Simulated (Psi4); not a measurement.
# BSiH3Cl2O (SMILES [SiH3]OB(Cl)Cl): a chain of runs, part 3 of 3

Psi4 1.11.

## 4. Vibrational wavenumbers at PBE0-D4/def2-TZVP (density fitting) (run 3)

bcl2h3osi.in

```
memory 4400 mb

molecule mol {
  0 1
  Si
  O 1 1.668417
  B 2 1.332493 1 132.92692
  Cl 3 1.764287 2 121.17476 1 -0.39951
  Cl 3 1.74999 2 119.98649 1 179.59629
  H 1 1.478508 2 105.71157 3 -179.39855
  H 1 1.481258 6 110.74386 2 118.44083
  H 1 1.481287 6 110.78928 7 123.171
  symmetry c1
}

set {
  basis def2-TZVP
  reference rks
  scf_type df
  rotational_symmetry_number 1
}

E, wfn = frequencies("pbe0-d4", return_wfn=True)
```

Started as:

```bash
$ psi4 -n 2 bcl2h3osi.in bcl2h3osi.out
```

bcl2h3osi.out (excerpt; [...] marks lines left out):

```text
[...]
  Running in c1 symmetry.
[...]
  Nuclear repulsion =  321.720824309739044
[...]
  Multiplicity = 1
[...]
  Nalpha       = 32
  Nbeta        = 32
[...]
    Number of basis functions: 191
[...]
   @DF-RKS iter   1: -1311.27442542119434   -1.90128e-01   4.16232e-03 DIIS/ADIIS
[...]
   @DF-RKS iter  12: -1311.48636767313360   -4.54747e-12   2.39612e-09 DIIS
[...]
  @DF-RKS Final Energy: -1311.48636767313360
   => Energetics <=
    Nuclear Repulsion Energy =            321.7208091321028860
    One-Electron Energy =               -2451.9304964940401987
    Two-Electron Energy =                 887.3360357155996780
    DFT Exchange-Correlation Energy =     -68.6056602355502321
    Empirical Dispersion Energy =          -0.0070557912456738
    VV10 Nonlocal Energy =                  0.0000000000000000
    Total Energy =                      -1311.4863676731336000
[...]
  ==> Harmonic Vibrational Analysis <==
[...]
  Freq [cm^-1]                 76.0461             96.5968             106.5367
[...]
  Freq [cm^-1]                 247.0115            347.1247            511.6701
[...]
  Freq [cm^-1]                 526.4855            719.2933            728.2382
[...]
  Freq [cm^-1]                 846.6160            940.8414            954.4249
[...]
```

The script printed:

```text
Warning: used thermodynamics relations inappropriate for low-frequency modes: ['76.0461' '96.5968' '106.5367' '247.0115' '347.1247' '511.6701'
 '526.4855']
```

Wall time 9 min (2 threads of Intel Xeon Platinum 8259CL at 2.50GHz (Skylake/Cascade Lake), shared host); peak memory 1.3 GiB.

Runs 4 to 9 aren't shown in full; the table further down has their settings and results.

## 5. The energy at MP2/def2-QZVPP (density fitting, density fitting for correlation) (run 10)

input.dat

```
memory 4400 MB

molecule mol {
  0 1
  Si
  O 1 1.668417
  B 2 1.332493 1 132.92692
  Cl 3 1.764287 2 121.17476 1 -0.39951
  Cl 3 1.74999 2 119.98649 1 179.59629
  H 1 1.478508 2 105.71157 3 -179.39855
  H 1 1.481258 6 110.74386 2 118.44083
  H 1 1.481287 6 110.78928 7 123.171
  units angstrom
  symmetry c1
}

set globals {
  basis def2-QZVPP
  reference rhf
  scf_type df
  num_frozen_docc 17
}

energy_value = energy("mp2")
print_variables()
```

Started as:

```bash
$ psi4 -i input.dat -o output.dat -n 2
```

output.dat (excerpt; [...] marks lines left out):

```text
[...]
  Running in c1 symmetry.
[...]
  Nuclear repulsion =  321.720824309739044
[...]
  Multiplicity = 1
[...]
  Nalpha       = 32
  Nbeta        = 32
[...]
    Number of basis functions: 414
[...]
   @DF-RHF iter   1: -1309.42034773324940   -6.04283e-01   1.30373e-03 ADIIS/DIIS
[...]
   @DF-RHF iter  11: -1309.53041740224830   -5.57066e-11   4.97909e-09 DIIS
[...]
  @DF-RHF Final Energy: -1309.53041740224830
   => Energetics <=
    Nuclear Repulsion Energy =            321.7208243097390437
    One-Electron Energy =               -2451.2415472578154549
    Two-Electron Energy =                 819.9903055458283916
    Total Energy =                      -1309.5304174022480765
[...]
```

Wall time 15 s (2 threads of Intel Xeon Platinum 8259CL at 2.50GHz (Skylake/Cascade Lake), shared host); peak memory 1.6 GiB.

## 6. All runs side by side

| run | level | geom maxiter | max force g convergence | energy (Eh) | dipole moment (D) | HOMO energy (eV) | LUMO energy (eV) | wall time |
| --- | --- | --- | --- | --- | --- | --- | --- | --- |
| 1 | PBE-D4/def2-SVP (density fitting) | 60 | 0.0005 | -1310.836726 | 2.04 | -7.22 | -1.17 | 49 s |
| 2 | PBE0-D4/def2-TZVP (density fitting) | 50 | 0.0002 | -1311.486368 | 1.74 | -9.00 | -0.59 | 2.9 min |
| 3 | PBE0-D4/def2-TZVP (density fitting) | – | – | -1311.486368 | 1.74 | – | – | 9 min |
| 4 | PBE-D4/def2-TZVPP (density fitting) | – | – | -1311.376604 | 1.67 | -7.54 | -1.58 | 21 s |
| 5 | r2SCAN-D4/def2-TZVPP (density fitting) | – | – | -1311.885758 | 1.70 | -7.92 | -1.25 | 62 s |
| 6 | B3LYP-D4/def2-TZVPP (density fitting) | – | – | -1312.092047 | 1.72 | -8.70 | -0.79 | 19 s |
| 7 | PBE0-D4/def2-TZVPP (density fitting) | – | – | -1311.486861 | 1.74 | -9.00 | -0.59 | 19 s |
| 8 | wB97M-V/def2-TZVPP (density fitting) | – | – | -1311.925382 | 1.70 | -11.34 | 1.45 | 70 s |
| 9 | CCSD(T)/def2-TZVPP (density fitting, density fitting for correlation) | – | – | -1310.407241 | – | -12.38 | 2.78 | 9.7 min |
| 10 | MP2/def2-QZVPP (density fitting, density fitting for correlation) | – | – | -1310.431502 | – | -12.40 | 2.23 | 15 s |

## 7. Summary of results

The summary covers parts 1 to 3.

| quantity | value |
| --- | --- |
| run 10, MP2/def2-QZVPP: total energy | -1310.43150 Eh |
| run 10, MP2/def2-QZVPP: HOMO energy (Hartree–Fock orbitals) | -12.40 eV |
| run 10, MP2/def2-QZVPP: LUMO energy (Hartree–Fock orbitals) | 2.23 eV |
| run 10, MP2/def2-QZVPP: HOMO–LUMO gap (Hartree–Fock orbitals) | 14.63 eV |
| run 10, MP2/def2-QZVPP: correlation energy (17 core orbitals frozen) | -901.1 mEh |

**Reading.** Over runs 3, 4, 5, 6, 7, 8 the dipole moment (its size) runs from 1.67 D (PBE-D4/def2-TZVPP) to 1.74 D (PBE0-D4/def2-TZVPP). Over runs 4, 5, 6, 7, 8 the HOMO–LUMO gap runs from 5.96 eV (PBE-D4/def2-TZVPP) to 12.79 eV (wB97M-V/def2-TZVPP). Totals of different functionals can't be ranked against each other. All runs together took 26 min, the longest 9.7 min.
